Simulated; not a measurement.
# GeRhSe3: one candidate structure

Aim: relax GeRhSe3 from this start, cubic perovskite type (Pm-3m, No. 221), and see where it ends.

Computed with an electronic-structure code (DFT PBE, scalar-relativistic, plane waves, PAW, unless a step's input says otherwise).

### 1 The system as given

Symmetry: Pm-3m, No. 221, cubic system. Conventional cell: a = 4.692 Å, b = 4.692 Å, c = 4.692 Å, α = 90.00°, β = 90.00°, γ = 90.00°. Around Ge (site symmetry m-3m) lie 6 Se at 2.35 Å. Around Rh (site symmetry m-3m) lie 12 Se at 3.32 Å. Around Se (site symmetry 4/mmm) lie 2 Ge at 2.35 Å and 4 Rh at 3.32 Å.

Coordinates:

```
Ge Rh Se
1.0
     4.69172    0.00000    0.00000
     0.00000    4.69172    0.00000
     0.00000    0.00000    4.69172
Ge Rh Se
1 1 3
Direct
  0.50000 0.50000 0.50000
  0.00000 0.00000 0.00000
  0.00000 0.50000 0.50000
  0.50000 0.00000 0.50000
  0.50000 0.50000 0.00000
```

### 2 A first look at the start

The input, input.yaml:

```yaml
crystal:
  lattice:
    - [4.6917160813, 0.0, 0.0]
    - [0.0, 4.6917160813, 0.0]
    - [0.0, 0.0, 4.6917160813]
  atoms:
    - { symbol: Ge, position: [0.5, 0.5, 0.5] }
    - { symbol: Rh, position: [0.0, 0.0, 0.0], spin: 1.0 }
    - { symbol: Se, position: [0.0, 0.5, 0.5] }
    - { symbol: Se, position: [0.5, 0.0, 0.5] }
    - { symbol: Se, position: [0.5, 0.5, 0.0] }
basis:
  ecutwfc: 420
kpoints:
  mp_grid: { grid: [4, 4, 4] }
hamiltonian:
  xc: pbe
scf:
  occupations: { method: gaussian, width: 0.1 }
  lower_state_search: "off"
output:
  forces: true
  stress: true
  eigenvalues: true
  populations: true
magnetization:
  spin_polarized: true
```

Command:

```sh
$ dft run input.yaml --threads 1 --pin off --max-ram 2560MiB --backend cpu --events-out ev --progress --plain --runs-dir out
```

What it wrote (excerpt; [...] marks lines left out):

```text
[...]
SCF converged after 14 iterations
Magnetization: 1.4041 μB (40.2020 up, 38.7980 down)
Absolute magnetization: 1.4243 μB (∫|ρ↑−ρ↓|, with the PAW one-centre terms)
Spin contamination: 0.0362 ħ² per cell (⟨S²⟩ above its minimum at these occupations)
Per-site moments (μB) at R_I (Å): [(0.0004546167960644577, 0.9676664417681251), (1.078977182141978, 1.368487005801797), (0.06475822563944442, 0.9676664417681251), (0.06475822563944397, 0.9676664417681251), (0.06475822563944422, 0.9676664417681251)]
Free energy (F): -27100.303797 eV
[...]
E sigma→0 (E₀):  -27100.293868 eV
Entropy (-TS):   -0.019859 eV (-3.972 meV/atom)
Fermi energy:    10.858943 eV
[...]
--- Forces (eV/Å), atoms counted from 1 ---
  atom   1  Ge     0.00000000     0.00000000    -0.00000000
  atom   2  Rh    -0.00000000     0.00000000     0.00000000
  atom   3  Se     0.00000000     0.00000000     0.00000000
  atom   4  Se     0.00000000    -0.00000000    -0.00000000
  atom   5  Se    -0.00000000     0.00000000    -0.00000000
[...]
--- Stress (GPa, compression-positive) ---
        9.953703      -0.000000      -0.000000
       -0.000000       9.953703       0.000000
       -0.000000       0.000000       9.953703
  P = ⅓ Tr σ = 9.9537 GPa (99.537 kbar)
--- Band table (eV; the first three rows and the last of 20) ---
[...]
--- Löwdin populations: 5 sites ---
  site symbol       q [e]    m [muB]
     0     Ge     13.6619     0.0049
     1     Rh     16.7430     1.0647
     2     Se     16.0916     0.1135
     3     Se     16.0916     0.1135
     4     Se     16.0916     0.1135
  spilling = 0.004053 (of n_electrons = 79.000000)
```

Wall time 9.8 s (1 thread of Arm Neoverse V1, shared host); peak memory 0.41 GiB.

Per atom:

```tsv
atom	moment in the atom's sphere (μB)	Löwdin electrons
Ge1	0.00	13.66
Rh2	1.08	16.74
Se3	0.06	16.09
Se4	0.06	16.09
Se5	0.06	16.09
```

The Löwdin counts miss 0.32 of the 79 electrons, which the atomic orbitals do not span, so they are no charges.

The probe gives pressure 10.0 GPa, largest force 0.00 eV/Å, gap on this mesh none (metal). With stress or forces this large, a rough relaxation on a coarse mesh goes ahead of the careful one.

### 3 Coarse relaxation

input.yaml: that of step 2 with these lines changed.

```diff
@@ -7,3 +7,3 @@
     - { symbol: Ge, position: [0.5, 0.5, 0.5] }
-    - { symbol: Rh, position: [0.0, 0.0, 0.0], spin: 1.0 }
+    - { symbol: Rh, position: [0.0, 0.0, 0.0], spin: 1.19 }
     - { symbol: Se, position: [0.0, 0.5, 0.5] }
@@ -27 +27,6 @@
   spin_polarized: true
+relax:
+  adjacent_minimum: "off"
+  f_tol: 0.04
+  max_steps: 70
+  cell: { stress_tol: 0.4 }
```

Command:

```sh
$ dft run input.yaml --threads 1 --pin off --max-ram 2560MiB --backend cpu --events-out ev --progress --plain --runs-dir out
```

What it wrote:

```text
Warning: RAYON_NUM_THREADS=1 ignored (pool sized by the plan → 1); use --threads N
Engine: dft, aarch64-unknown-linux-gnu
Pseudopotentials: kind: paw
Pseudopotential: Ge, paw, valence charge 14, recommended cutoff 420 eV (normal), Ge.paw
Pseudopotential: Rh, paw, valence charge 17, recommended cutoff 420 eV (normal), Rh.paw
Pseudopotential: Se, paw, valence charge 16, recommended cutoff 420 eV (normal), Se.paw
Functional definition: PBE
  parameter kappa = 0.804
  parameter beta = 0.06672455060314922
  exchange = pbe_x(kappa = kappa, mu = beta*pi^2/3)
  correlation = pbe_c(beta = beta)
Crystal: 5 atoms, lattice volume = 103.275 Å³
Basis set: ecut = 420 eV, 2007 PW (Γ), exchange–correlation on 64×64×64 points (8 copies of the dense FFT grid, shifted against one another)
Bands: 49, of which v1, the nominal top of the filled ones, is band 40 counted from 1 (39 counted from 0)
Symmetry: 48 space group operations
Space group: Pm-3m (ITA 221), of the structure as read, at distance tolerance 4.7e-5 Å
Magnetic group: BNS 221.92 (UNI 1594), of the structure as read, at distance tolerance 4.7e-5 Å
k-points: 10 of 64
Non-local potential: Ge, projectors of the file, l = 0: 2, l = 1: 2, l = 2: 3, l = 3: 1
Non-local potential: Rh, projectors of the file, l = 0: 3, l = 1: 2, l = 2: 2, l = 3: 1
Non-local potential: Se, projectors of the file, l = 0: 2, l = 1: 2, l = 2: 3, l = 3: 1
PAW form: soft (Blöchl's): semilocal exchange-correlation on the pseudo side does not see the compensation charge
PAW one-centre angular grid: Ge, 590 points (default); XC on 64 Gauss nodes
PAW one-centre angular grid: Rh, 590 points (default); XC on 64 Gauss nodes
PAW one-centre angular grid: Se, 590 points (default); XC on 64 Gauss nodes
Initial density: superposition of atomic densities (chi_scale 0.1, normalization cell, long waves kept (reshape's long-wave potential 0.01 eV rms))
Starting moments: Σ|m| = 1.19 μB on 1 of 5 sites
Initial wavefunctions: pseudopotential atomic-orbital guess
Functional: x = pbe(κ = 0.804, μ = 0.2195149727645171), c = pbe(β = 0.06672455060314922)
SCF iter   1: F=—  HF=-27101.250443 eV  |F-HF|=—  |Δ(HF+E_count)|=         —  Δρ=4.48e-2 (↑3.00e-2 ↓4.48e-2)  dr2=1.24e1  dr2_m=1.18e-1  M=1.922 μB ∫|m|=1.957 μB  β_m=1.00  ethr=3.10e-3  ⟨swp⟩=5.5  Hψ=3334  notcnv=0  defer=1
preconditioner: auto → Kerker (q_TF=auto, 2.609 Å⁻¹)  [metal: Δε(μ)=0.052 eV  Ē_g=9.456 eV  σ=0.100 eV  W_gap=0.29  n_scr=26 (ndim 8)  ℏωp=20.3 eV  f_vac=0.001  D(μ)=7.52/eV (n_scr^D=80)]
spin=Collinear: Kerker preconditioning applied to the charge; magnetization (m = ρ↑ − ρ↓) channel mixes plain (no charge-response kernel on spin).
SCF iter   2: F=—  HF=-27100.369063 eV  |F-HF|=—  |Δ(HF+E_count)|=   8.81e-1  Δρ=1.83e-2 (↑1.04e-2 ↓1.83e-2)  dr2=5.15e-1  dr2_m=8.61e-2  M=1.523 μB ∫|m|=1.555 μB  β_m=0.30  ethr=3.10e-3  ⟨swp⟩=2.0  Hψ=1570  notcnv=0  defer=57
preconditioner: auto → Resta (q_TF=auto, 2.609 Å⁻¹)  ε∞=5.6  [insulator: Δε(μ)=0.113 eV  Ē_g=9.521 eV  σ=0.100 eV  W_gap=0.53  n_scr=26 (ndim 8)  ℏωp=20.3 eV  f_vac=0.002  D(μ)=2.85/eV (n_scr^D=18)  ε∞_Penn≈5.6]
spin=Collinear: Resta preconditioning applied to the charge; magnetization (m = ρ↑ − ρ↓) channel mixes plain (no charge-response kernel on spin).
SCF iter   3: F=—  HF=-27100.332496 eV  |F-HF|=—  |Δ(HF+E_count)|=   3.66e-2  Δρ=9.69e-3 (↑8.14e-3 ↓9.69e-3)  dr2=2.08e-1  dr2_m=2.91e-2  M=1.588 μB ∫|m|=1.618 μB  β_m=1.00  ethr=6.52e-4  ⟨swp⟩=2.0  Hψ=1232  notcnv=0  defer=61
SCF iter   4: F=—  HF=-27100.301066 eV  |F-HF|=—  |Δ(HF+E_count)|=   3.14e-2  Δρ=2.45e-3 (↑2.45e-3 ↓2.36e-3)  dr2=1.80e-3  dr2_m=4.77e-3  M=1.519 μB ∫|m|=1.556 μB  β_m=0.30  ethr=2.63e-4  ⟨swp⟩=2.0  Hψ=1419  notcnv=0  defer=61
SCF iter   5: F=—  HF=-27100.299980 eV  |F-HF|=—  |Δ(HF+E_count)|=   1.09e-3  Δρ=2.43e-3 (↑2.04e-3 ↓2.43e-3)  dr2=1.08e-3  dr2_m=4.49e-3  M=1.497 μB ∫|m|=1.535 μB  β_m=0.30  ethr=2.28e-6  ⟨swp⟩=2.0  Hψ=1837  notcnv=0  defer=61
Mixer restart at iter 5: flushing history
spin-set hold released at iteration 5 (site moments contracting): the magnetisation degrees of freedom join the quasi-Newton model from the next iteration; the mixer history was flushed
SCF iter   6: F=—  HF=-27100.300898 eV  |F-HF|=—  |Δ(HF+E_count)|=   9.18e-4  Δρ=1.88e-3 (↑1.88e-3 ↓1.79e-3)  dr2=2.55e-4  dr2_m=3.04e-3  M=1.490 μB ∫|m|=1.527 μB  β_m=0.65  ethr=1.37e-6  ⟨swp⟩=2.1  Hψ=1032  notcnv=0  defer=61
SCF iter   7: F=—  HF=-27100.304977 eV  |F-HF|=—  |Δ(HF+E_count)|=   4.08e-3  Δρ=3.16e-3 (↑4.54e-4 ↓3.16e-3)  dr2=2.51e-2  dr2_m=2.21e-3  M=1.425 μB ∫|m|=1.462 μB  β_m=0.23  ethr=3.23e-7  ⟨swp⟩=2.3  Hψ=1733  notcnv=0  defer=61  recentre
SCF iter   8: F=—  HF=-27100.302609 eV  |F-HF|=—  |Δ(HF+E_count)|=   2.37e-3  Δρ=1.26e-3 (↑1.26e-3 ↓1.07e-3)  dr2=9.13e-5  dr2_m=1.25e-3  M=1.465 μB ∫|m|=1.501 μB  β_m=0.47  ethr=3.23e-7  ⟨swp⟩=2.2  Hψ=1742  notcnv=0  defer=61
SCF iter   9: F=—  HF=-27100.303743 eV  |F-HF|=—  |Δ(HF+E_count)|=   1.13e-3  Δρ=3.38e-4 (↑2.38e-4 ↓3.38e-4)  dr2=5.43e-5  dr2_m=7.32e-5  M=1.418 μB ∫|m|=1.453 μB  β_m=0.65  ethr=1.16e-7  ⟨swp⟩=2.4  Hψ=1750  notcnv=0  defer=61
SCF iter  10: F=—  HF=-27100.303795 eV  |F-HF|=—  |Δ(HF+E_count)|=   5.15e-5  Δρ=7.91e-5 (↑7.91e-5 ↓7.76e-5)  dr2=2.74e-5  dr2_m=2.37e-6  M=1.404 μB ∫|m|=1.438 μB  β_m=0.77  ethr=6.87e-8  ⟨swp⟩=2.0  Hψ=1730  notcnv=0  defer=61
SCF iter  11: F=—  HF=-27100.303796 eV  |F-HF|=—  |Δ(HF+E_count)|=   1.60e-6  Δρ=3.16e-5 (↑2.23e-5 ↓3.16e-5)  dr2=3.81e-7  dr2_m=5.78e-7  M=1.405 μB ∫|m|=1.439 μB  β_m=0.89  ethr=3.47e-8  ⟨swp⟩=1.1  Hψ=930  notcnv=0  defer=61
SCF iter  12: F=—  HF=-27100.303797 eV  |F-HF|=—  |Δ(HF+E_count)|=   7.90e-7  Δρ=9.66e-6 (↑9.66e-6 ↓9.37e-6)  dr2=3.14e-7  dr2_m=3.71e-8  M=1.405 μB ∫|m|=1.438 μB  β_m=0.94  ethr=1.27e-10  ⟨swp⟩=9.7  Hψ=4575  notcnv=0
iter 13 did not close the SCF: its close was put off for a magnetic moment that had not settled (scf_convergence_deferred on its scf_iter line)
SCF iter  13: F=-27100.303797 eV  HF=-27100.303797 eV  |F-HF|=3.00e-8  |Δ(HF+E_count)|=   3.37e-8  Δρ=3.01e-6 (↑1.65e-6 ↓3.01e-6)  dr2=1.26e-8  dr2_m=3.35e-9  M=1.404 μB ∫|m|=1.438 μB  β_m=0.85  ethr=1.27e-10  ⟨swp⟩=2.5  Hψ=3531  notcnv=0
SCF iter  14: F=-27100.303797 eV  HF=-27100.303797 eV  |F-HF|=8.78e-9  |Δ(HF+E_count)|=   4.21e-9  Δρ=1.49e-6 (↑1.07e-6 ↓1.49e-6)  dr2=3.67e-9  dr2_m=5.45e-10  M=1.404 μB ∫|m|=1.438 μB  ethr=1.59e-11  ⟨swp⟩=2.0  Hψ=2908  notcnv=0
SCF 1 converged in 14 iterations: F = -27100.303797 eV  dr2 = 3.67e-9
relax step   1: F+E_penalty+E_count = -27100.30379729 eV  Δ(F+E_penalty+E_count) = +0.000e0 eV  max|allowed force component| = 2.261e-29 eV/Å  Δτ_max = 0.0000 Å  P = +9.954 GPa  Ω = 103.275 Å³  (14 SCF iters, dr2 threshold 1.00e-7 eV, accepted)
[... 24 lines left out ...]
relax step   2: F+E_penalty+E_count = -27100.70605948 eV  Δ(F+E_penalty+E_count) = -4.023e-1 eV  max|allowed force component| = 6.048e-30 eV/Å  Δτ_max = 0.0000 Å  P = +1.939 GPa  Ω = 114.970 Å³  energy of the carried Pulay correction = -1.956e-3 eV  (13 SCF iters, dr2 threshold 5.00e-7 eV, accepted)
[... 16 lines left out ...]
relax step   3: F+E_penalty+E_count = -27100.72920808 eV  Δ(F+E_penalty+E_count) = -2.315e-2 eV  max|allowed force component| = 2.998e-30 eV/Å  Δτ_max = 0.0000 Å  P = +0.441 GPa  Ω = 118.207 Å³  energy of the carried Pulay correction = -2.461e-3 eV  (9 SCF iters, dr2 threshold 5.00e-7 eV, accepted)
[... 14 lines left out ...]
relax step   4: F+E_penalty+E_count = -27100.73048957 eV  Δ(F+E_penalty+E_count) = -1.281e-3 eV  max|allowed force component| = 1.367e-29 eV/Å  Δτ_max = 0.0000 Å  P = +0.028 GPa  Ω = 119.193 Å³  energy of the carried Pulay correction = -2.612e-3 eV  (8 SCF iters, dr2 threshold 4.85e-7 eV, accepted)
[... 14 lines left out ...]
relax step   5: F+E_penalty+E_count = -27100.73352326 eV  Δ(F+E_penalty+E_count) = -3.034e-3 eV  max|allowed force component| = 2.892e-30 eV/Å  Δτ_max = 0.0000 Å  P = +0.054 GPa  Ω = 119.193 Å³  stress off target by 5.39e-2 GPa  SCF on the basis re-selected at this cell (its energy is not comparable with the rows above)  (8 SCF iters)
basis re-selected at this cell: Δ(F+E_penalty+E_count) = -3.034e-3 eV, ΔP = +0.026 GPa vs the last step (what re-selecting the basis moved, of the pressure what is left beyond the Pulay correction that the steps carried, after the strain that the cell walked since its last selection, with what the two solves' SCF thresholds leave and, on support functions, any second-order correction that the steps lacked; it is no measure of the basis error at this ecutwfc). The dense FFT grid was sized anew with the basis: this SCF ran on 36×36×36 points, the steps before it on 32×32×32, so part of this shift can come from that change (see relax.cell in the input reference). This SCF's stress stands 5.39e-2 GPa from its target on what of the cell is left free (relax.cell.stress_tol is 4.00e-1 GPa) and its largest allowed force component is 2.89e-30 eV/Å (relax.f_tol is 4.00e-2 eV/Å): within both
SCF converged after 8 iterations
Magnetization: 2.0981 μB (40.5491 up, 38.4509 down)
Absolute magnetization: 2.1163 μB (∫|ρ↑−ρ↓|, with the PAW one-centre terms)
Spin contamination: 0.0595 ħ² per cell (⟨S²⟩ above its minimum at these occupations)
Per-site moments (μB) at R_I (Å): [(-0.0011425316324547598, 1.0150276043908477), (1.549491489321737, 1.4354658043126096), (0.11505625526184028, 1.0150276043908477), (0.11505625526184028, 1.0150276043908477), (0.11505625526184039, 1.0150276043908477)]
Free energy (F): -27100.733523 eV
Harris-Foulkes:  -27100.733523 eV  (|F-HF|=8.22e-10)
Internal energy: -27100.699672 eV  (E = F + TS)
E sigma→0 (E₀):  -27100.716598 eV
Entropy (-TS):   -0.033851 eV (-6.770 meV/atom)
Fermi energy:    8.587889 eV
--- Per-component energies (eV) ---
  E_band       = -1568.542449
  E_kinetic    = 1035.648074
  E_local      = -12033.531809  (includes V_loc(G=0)·N_el)
  E_nonlocal   = -1004.344398
  E_hartree    = 5497.897739
  E_xc         = -603.837823
  E_vxc        = -629.060544  (∫ρ·V_xc dr)
  E_paw        = -11344.548967  (= ΣΔE_a)
  E_vpaw       = 66.951321  (= ΣTr[D̂ρ^β])
  E_aug_tail   = -0.000560  (compensation charges beyond the density's cutoff)
  E_ewald      = -8647.981927
  E_smearing   = -0.033851  (= −TS)
  E_closure    = -0.000000  (closes the sum)
  Σ components = -27100.733523   (vs F -27100.733523, Δ=0.00e0)
--- Forces (eV/Å), atoms counted from 1 ---
  atom   1  Ge     0.00000000    -0.00000000     0.00000000
  atom   2  Rh    -0.00000000    -0.00000000     0.00000000
  atom   3  Se     0.00000000     0.00000000     0.00000000
  atom   4  Se     0.00000000     0.00000000    -0.00000000
  atom   5  Se     0.00000000    -0.00000000    -0.00000000
  max |Σ_I F_I| component: 4.21e-30 eV/Å
--- Stress (GPa, compression-positive) ---
        0.053908      -0.000000      -0.000000
       -0.000000       0.053908       0.000000
       -0.000000       0.000000       0.053908
  P = ⅓ Tr σ = 0.0539 GPa (0.539 kbar)
--- Band table (eV; the first three rows and the last of 20) ---
  k-point 0 ↑: bands = ["-69.3558", "-39.1053", "-39.1033", "-39.1033", "-39.0758", "-39.0758", "-39.0758", "-39.0727", "-39.0727", "-39.0727", "-39.0076", "-39.0076", "-39.0064", "-39.0064", "-39.0064", "-39.0062", "-37.3062", "-37.3062", "-37.3062", "-16.4400", "-16.4400", "-16.3839", "-16.3839", "-16.3839", "-6.3233", "-3.4102", "-3.4102", "2.6867", "2.6867", "2.6867", "3.4601", "7.0478", "7.0478", "7.0478", "7.1961", "7.1961", "7.5919", "7.5919", "7.5919", "7.7461", "7.7461", "7.7461", "9.4871", "14.3227", "14.3227", "14.3227", "15.4062", "15.4062", "17.0356"]
[... 3 lines left out ...]
--- Relaxed structure (4 steps of the walk, 4 accepted, 1 SCFs on fresh bases) ---
  F+E_penalty+E_count = -27100.73352326 eV   max|allowed force component| = 2.892e-30 eV/Å   (the final SCF, on the basis selected at the relaxed cell)
  cell:  # Å, volume = 119.1933 Å³
    - [4.921345960682898, 9.62964972193618e-35, 2.5679065925163143e-34]
    - [-9.388908478887775e-34, 4.921345960682898, 0.0]
    - [-2.567906592516314e-34, 0.0, 4.921345960682898]
  atoms:
    - { symbol: Ge, position: [0.5, 0.5, 0.5] }
    - { symbol: Rh, position: [1.2205409709543026e-33, -1.0727624677445478e-33, 1.806181705896391e-34] }
    - { symbol: Se, position: [-1.1877013035742812e-33, 0.5, 0.5] }
    - { symbol: Se, position: [0.5, -3.283966737992553e-35, 0.5] }
    - { symbol: Se, position: [0.5, 0.5, -3.831294527659256e-35] }
--- Löwdin populations: 5 sites ---
  site symbol       q [e]    m [muB]
     0     Ge     13.6801     0.0014
     1     Rh     16.6397     1.5263
     2     Se     16.1420     0.1910
     3     Se     16.1420     0.1910
     4     Se     16.1420     0.1910
  spilling = 0.003218 (of n_electrons = 79.000000)
```

It took 48 s on 1 thread of Arm Neoverse V1, shared host; peak memory 0.47 GiB.

The steps of the relaxation:

| step | E - E(step 1) (eV/cell) | largest force component (eV/Å) | pressure (GPa) | volume (Å³) |
| --- | --- | --- | --- | --- |
| 1 | 0.0000 | 0.0000 | 9.95 | 103.27 |
| 2 | -0.4023 | 0.0000 | 1.94 | 114.97 |
| 3 | -0.4254 | 0.0000 | 0.44 | 118.21 |
| 4 | -0.4267 | 0.0000 | 0.03 | 119.19 |
| 5 | -0.4297 | 0.0000 | 0.05 | 119.19 |

Step 1 is the start. Step 5 repeats the geometry before it on a plane-wave basis chosen anew for that cell, so its energy need not be comparable with the rows above.

|  | before | after | change |
| --- | --- | --- | --- |
| a (Å) | 4.692 | 4.921 | +4.9 % |
| b (Å) | 4.692 | 4.921 | +4.9 % |
| c (Å) | 4.692 | 4.921 | +4.9 % |
| volume (Å³/atom) | 20.65 | 23.84 | +15.4 % |
| shortest distance (Å) | 2.346 | 2.461 | +4.9 % |
| space group (0.01 Å) | Pm-3m | Pm-3m | same |

The run keeps the 48 symmetry operations of the start, so it could not have lowered the symmetry.

By site:

```tsv
atom	moment in the atom's sphere (μB)	Löwdin electrons
Ge1	0.00	13.68
Rh2	1.55	16.64
Se3	0.12	16.14
Se4	0.12	16.14
Se5	0.12	16.14
```

The Löwdin counts miss 0.25 of the 79 electrons, which the atomic orbitals do not span, so they are no charges.

### 4 Full relaxation

The input, input.yaml:

```yaml
crystal:
  lattice:
    - [4.9213459607, 0.0, 0.0]
    - [0.0, 4.9213459607, 0.0]
    - [0.0, 0.0, 4.9213459607]
  atoms:
    - { symbol: Ge, position: [0.5, 0.5, 0.5] }
    - { symbol: Rh, position: [0.0, 0.0, 0.0], spin: 1.7 }
    - { symbol: Se, position: [0.0, 0.5, 0.5] }
    - { symbol: Se, position: [0.5, 0.0, 0.5] }
    - { symbol: Se, position: [0.5, 0.5, 0.0] }
basis:
  ecutwfc: 420
kpoints:
  mp_grid: { grid: [8, 8, 8] }
hamiltonian:
  xc: pbe
scf:
  occupations: { method: gaussian, width: 0.1 }
output:
  forces: true
  stress: true
  eigenvalues: true
  populations: true
magnetization:
  spin_polarized: true
relax:
  adjacent_minimum: "off"
  f_tol: 0.01
  max_steps: 80
  cell: { stress_tol: 0.05 }
```

Command:

```sh
$ dft run input.yaml --threads 1 --pin off --max-ram 2560MiB --backend cpu --events-out ev --progress --plain --runs-dir out
```

What it wrote (excerpt; [...] marks lines left out):

```text
Warning: RAYON_NUM_THREADS=1 ignored (pool sized by the plan → 1); use --threads N
[...]
[... 5 set-up lines as earlier in the session ...]
[...]
Crystal: 5 atoms, lattice volume = 119.193 Å³
Basis set: ecut = 420 eV, 2325 PW (Γ), exchange–correlation on 72×72×72 points (8 copies of the dense FFT grid, shifted against one another)
Bands: 49, of which v1, the nominal top of the filled ones, is band 40 counted from 1 (39 counted from 0)
[... 1 set-up line as earlier in the session ...]
Space group: Pm-3m (ITA 221), of the structure as read, at distance tolerance 4.9e-5 Å
[...]
  cell:  # Å, volume = 119.4787 Å³
    - [4.925271301775416, 8.024708101613482e-36, 1.6049416203226965e-35]
    - [8.024708101613482e-36, 4.925271301775416, 0.0]
    - [-8.024708101613482e-36, -8.024708101613482e-36, 4.925271301775416]
  atoms:
    - { symbol: Ge, position: [0.49999999999999994, 0.49999999999999994, 0.49999999999999994] }
    - { symbol: Rh, position: [-2.8535362662912882e-36, 1.2277212395706382e-37, 1.4904631390896464e-37] }
    - { symbol: Se, position: [-2.0382401902080625e-37, 0.49999999999999994, 0.49999999999999994] }
    - { symbol: Se, position: [0.49999999999999994, 3.439530320976102e-38, 0.49999999999999994] }
    - { symbol: Se, position: [0.49999999999999994, 0.49999999999999994, -1.0573370986704361e-37] }
--- Löwdin populations: 5 sites ---
  site symbol       q [e]    m [muB]
     0     Ge     13.6780     0.0131
     1     Rh     16.6405     1.6064
     2     Se     16.1422     0.2116
     3     Se     16.1422     0.2116
     4     Se     16.1422     0.2116
  spilling = 0.003226 (of n_electrons = 79.000000)
```

Wall time 1.8 min (1 thread of Arm Neoverse V1, shared host); peak memory 0.61 GiB.

Step by step:

```
step  energy from step 1 (eV/cell)  largest force component (eV/Å)  pressure (GPa)  volume (Å³)
   1                        0.0000                          0.0000            0.15       119.19
   2                       -0.0001                          0.0000            0.03       119.48
   3                       -0.0002                          0.0000            0.03       119.48
```

Step 1 is the start. Step 3 repeats the geometry before it on a plane-wave basis chosen anew for that cell, so its energy need not be comparable with the rows above.

|  | before | after | change |
| --- | --- | --- | --- |
| a (Å) | 4.921 | 4.925 | +0.1 % |
| b (Å) | 4.921 | 4.925 | +0.1 % |
| c (Å) | 4.921 | 4.925 | +0.1 % |
| volume (Å³/atom) | 23.84 | 23.90 | +0.2 % |
| shortest distance (Å) | 2.461 | 2.463 | +0.1 % |
| space group (0.01 Å) | Pm-3m | Pm-3m | same |

The run keeps the 48 symmetry operations of the start, so it could not have lowered the symmetry.

By site:

```tsv
atom	moment in the atom's sphere (μB)	Löwdin electrons
Ge1	0.01	13.68
Rh2	1.64	16.64
Se3	0.13	16.14
Se4	0.13	16.14
Se5	0.13	16.14
```

The Löwdin counts miss 0.25 of the 79 electrons, which the atomic orbitals do not span, so they are no charges.

(Part 1 of 2 ends here.)
